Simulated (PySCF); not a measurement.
# BBr₄−: NMR shieldings, spin-spin couplings, relativistic core levels, part 3 of 3

PySCF 2.14.0. Atoms count from 0. The steps go on from the part before.

## Step 13: NMR shieldings: PBE/pcJ-1 Br:dyall-v2z (no two-electron spin-orbit screening), spin–orbit

Job settings and geometry (Å):

```
{"job": {"kind": "hnmr", "xc": "PBE", "basis": {"default": "pcJ-1", "Br": "dyall-v2z"}, "rel": "so", "snso": false}, "charge": -1, "multiplicity": 1}
Br    -1.325010    -0.834904     1.355748
B      0.018774    -0.013781     0.078092
Br     1.560497     0.774391     1.133474
Br    -0.880015     1.453992    -0.994612
Br     0.718730    -1.439266    -1.181433
```

With the program's defaults for keys left out, this is: PBE/pcJ-1 Br:dyall-v2z GIAO NMR shielding, X2C with spin-orbit coupling, one-electron part alone, Gaussian nuclei, gas phase.

Output:

```text
spin-free SCF
coarse grid: 34512 points
cycle   1  E = -10448.8824691019  dE = -9.413e-02  |g| = 5.658e-01  |ddm| = 2.327e+00
cycle   2  E = -10448.8849842116  dE = -2.515e-03  |g| = 3.043e-01  |ddm| = 8.330e-01
cycle   3  E = -10448.8847784667  dE =  2.057e-04  |g| = 3.276e-01  |ddm| = 5.960e-01
cycle   4  E = -10448.9085611821  dE = -2.378e-02  |g| = 6.244e-02  |ddm| = 3.043e-01
cycle   5  E = -10448.9093899079  dE = -8.287e-04  |g| = 3.383e-02  |ddm| = 8.802e-02
cycle   6  E = -10448.9095570633  dE = -1.672e-04  |g| = 2.329e-03  |ddm| = 2.406e-02
cycle   7  E = -10448.9095586472  dE = -1.584e-06  |g| = 3.578e-04  |ddm| = 2.451e-03
final grid: 63504 points
cycle   8  E = -10448.9103213032  dE = -4.939e-07  |g| = 1.985e-03  |ddm| = 1.061e-03
cycle   9  E = -10448.9103213014  dE =  1.812e-09  |g| = 4.856e-04  |ddm| = 4.397e-04
cycle  10  E = -10448.9103212913  dE =  1.017e-08  |g| = 5.249e-04  |ddm| = 4.736e-04
cycle  11  E = -10448.9103213099  dE = -1.867e-08  |g| = 1.202e-04  |ddm| = 3.608e-04
cycle  12  E = -10448.9103213141  dE = -4.191e-09  |g| = 1.096e-05  |ddm| = 1.124e-04
converged SCF energy = -10448.9103213141
two-component SCF
cycle   1  E = -10448.6086311245  dE = -1.045e+04  |FDS-SDF| = 4.654e+01
cycle   2  E = -10449.2646310146  dE = -6.560e-01  |FDS-SDF| = 1.807e-02
cycle   3  E = -10449.2646297083  dE =  1.306e-06  |FDS-SDF| = 6.718e-03
cycle   4  E = -10449.2646275761  dE =  2.132e-06  |FDS-SDF| = 5.260e-03
cycle   5  E = -10449.2646318837  dE = -4.308e-06  |FDS-SDF| = 2.141e-03
cycle   6  E = -10449.2646329568  dE = -1.073e-06  |FDS-SDF| = 8.701e-05
cycle   7  E = -10449.2646329575  dE = -7.531e-10  |FDS-SDF| = 1.202e-05
converged, E = -10449.2646329575

Field gradients (au) and densities at the nuclei (bohr^-3)
atom        Vxx        Vyy        Vzz        centre      nuclear mean
  0 Br    -2.5916    -2.5926     5.1842      40851.770      40791.838
  1 B      0.0001     0.0001    -0.0002         70.946         70.945
  2 Br    -2.5907    -2.5933     5.1840      40851.769      40791.837
  3 Br    -2.5910    -2.5923     5.1833      40851.770      40791.838
  4 Br    -2.5913    -2.5924     5.1838      40851.768      40791.836
without picture change
  0 Br                           5.3559                     66305.810
  2 Br                           5.3556                     66305.809
  3 Br                           5.3549                     66305.810
  4 Br                           5.3554                     66305.808

Core orbital energies (eV)
atom   shell        mean    spread
  0 Br 1s       -13295.819   0.000
  0 Br 2s        -1725.093   0.000
  0 Br 3s         -231.771   0.000
  0 Br 4s          -15.140   0.000
  0 Br 2p1/2     -1554.503   0.000
  0 Br 2p3/2     -1504.610   0.054
  0 Br 3p1/2      -172.152   0.000
  0 Br 3p3/2      -164.932   0.171
  0 Br 3d3/2       -61.509   0.178
  0 Br 3d5/2       -60.041   0.237
  2 Br 1s       -13295.816   0.000
  2 Br 2s        -1725.090   0.000
  2 Br 3s         -231.768   0.000
  2 Br 4s          -15.138   0.000
  2 Br 2p1/2     -1554.499   0.000
  2 Br 2p3/2     -1504.606   0.054
  2 Br 3p1/2      -172.149   0.000
  2 Br 3p3/2      -164.929   0.171
  2 Br 3d3/2       -61.506   0.178
  2 Br 3d5/2       -60.038   0.236
  3 Br 1s       -13295.814   0.000
  3 Br 2s        -1725.088   0.000
  3 Br 3s         -231.766   0.000
  3 Br 4s          -15.136   0.000
  3 Br 2p1/2     -1554.497   0.000
  3 Br 2p3/2     -1504.604   0.054
  3 Br 3p1/2      -172.147   0.000
  3 Br 3p3/2      -164.926   0.171
  3 Br 3d3/2       -61.504   0.178
  3 Br 3d5/2       -60.035   0.236
  4 Br 1s       -13295.823   0.000
  4 Br 2s        -1725.098   0.000
  4 Br 3s         -231.775   0.000
  4 Br 4s          -15.146   0.000
  4 Br 2p1/2     -1554.507   0.000
  4 Br 2p3/2     -1504.614   0.054
  4 Br 3p1/2      -172.156   0.000
  4 Br 3p3/2      -164.936   0.171
  4 Br 3d3/2       -61.513   0.178
  4 Br 3d5/2       -60.045   0.237

Shielding tensors (ppm)
atom      isotropic    diamagn.    paramagn.     s11        s22        s33       span
  0 Br     2446.14     2988.33     -542.19    2189.91    2190.14    2958.39     768.48
  1 B       133.50      179.69      -46.19     133.48     133.49     133.53       0.05
  2 Br     2444.96     2988.32     -543.36    2188.26    2188.71    2957.92     769.67
  3 Br     2444.27     2988.43     -544.16    2187.25    2187.58    2957.99     770.74
  4 Br     2447.08     2988.40     -541.32    2191.76    2191.90    2957.58     765.83
```

Wall time 1.9 min (1 thread of Arm Neoverse V2, shared host); peak memory 1.5 GiB.

Key values:

```
                       quantity       value
energy from spin-orbit coupling  -0.3543 Eh
```

## Step 14: Shieldings side by side

```
                                                                                                         run     Br0     Br2     Br3     Br4     B1     time
                                                                  step 3, PBE/pcJ-1 Br:dyall-v2z, spin–orbit  2443.4  2442.2  2441.5  2444.3  130.2  1.8 min
                                                            step 6, PBE/pcJ-1 Br:dyall-v2z, non-relativistic  2142.4  2141.3  2140.7  2143.4   72.5     23 s
                                                                   step 8, PBE/pcJ-1 Br:dyall-v2z, spin-free  2134.8  2133.6  2133.0  2135.8   69.8     34 s
                                   step 9, PBE/pcJ-1 Br:dyall-v2z, spin-free with spin-dependent field terms  2398.5  2397.4  2396.7  2399.5   70.5     94 s
step 13, PBE/pcJ-1 Br:dyall-v2z (no two-electron spin-orbit screening), spin–orbit (one-electron part alone)  2446.1  2445.0  2444.3  2447.1  133.5  1.9 min
```

## Step 15: Results

The summary covers parts 1 to 3.

| quantity | value |
| --- | --- |
| point group | Td |
| rotational constants (main isotopes) | 0.58, 0.58, 0.58 GHz |
| energy from spin-orbit coupling (step 3, PBE/pcJ-1 Br:dyall-v2z, spin–orbit) | -0.3128 Eh |
| shieldings (step 3, PBE/pcJ-1 Br:dyall-v2z, spin–orbit) | Br0 2443.4, B1 130.2, Br2 2442.2, Br3 2441.5, Br4 2444.3 ppm |
| energy from spin-orbit coupling (step 4, PBE/pcJ-1 Br:dyall-v2z, spin–orbit) | -0.3128 Eh |
| largest reduced coupling (step 4, PBE/pcJ-1 Br:dyall-v2z, spin–orbit) | Br0–B1: J = -151.2 Hz, K = -156·10¹⁹ T²/J |
| Br0 3d5/2 binding energy (step 5, PBE/pcJ-1 Br:dyall-v2z, spin–orbit) | 70.7 eV, 3d3/2 71.8 eV |
| energy from spin-orbit coupling (step 5, PBE/pcJ-1 Br:dyall-v2z, spin–orbit) | -0.3128 Eh |
| shieldings (step 6, PBE/pcJ-1 Br:dyall-v2z, non-relativistic) | Br0 2142.4, B1 72.5, Br2 2141.3, Br3 2140.7, Br4 2143.4 ppm |
| largest reduced coupling (step 7, PBE/pcJ-1 Br:dyall-v2z, non-relativistic) | Br0–B1: J = -144.1 Hz, K = -149·10¹⁹ T²/J |
| shieldings (step 8, PBE/pcJ-1 Br:dyall-v2z, spin-free) | Br0 2134.8, B1 69.8, Br2 2133.6, Br3 2133.0, Br4 2135.8 ppm |
| shieldings (step 9, PBE/pcJ-1 Br:dyall-v2z, spin-free with spin-dependent field terms) | Br0 2398.5, B1 70.5, Br2 2397.4, Br3 2396.7, Br4 2399.5 ppm |
| largest reduced coupling (step 10, PBE/pcJ-1 Br:dyall-v2z, spin-free) | Br0–B1: J = -172.5 Hz, K = -178·10¹⁹ T²/J |
| Br0 3d binding energy (step 11, PBE/pcJ-1 Br:dyall-v2z, spin-free) | 70.2 eV |
| Br0 3d binding energy (step 12, PBE/pcJ-1 Br:dyall-v2z, non-relativistic) | 72.0 eV |
| energy from spin-orbit coupling (step 13, PBE/pcJ-1 Br:dyall-v2z (no two-electron spin-orbit screening), spin–orbit (one-electron part alone)) | -0.3543 Eh |
| shieldings (step 13, PBE/pcJ-1 Br:dyall-v2z (no two-electron spin-orbit screening), spin–orbit (one-electron part alone)) | Br0 2446.1, B1 133.5, Br2 2445.0, Br3 2444.3, Br4 2447.1 ppm |

What this shows: The optimisation took 3 steps and gained 0.008 eV; among the close pairs (by a distance rule), B1–Br2 changed most, from 2.013 to 2.028 Å. Br0 (with its equivalent atoms) moves most between the runs, by 311 ppm; the labels say what changes from run to run.
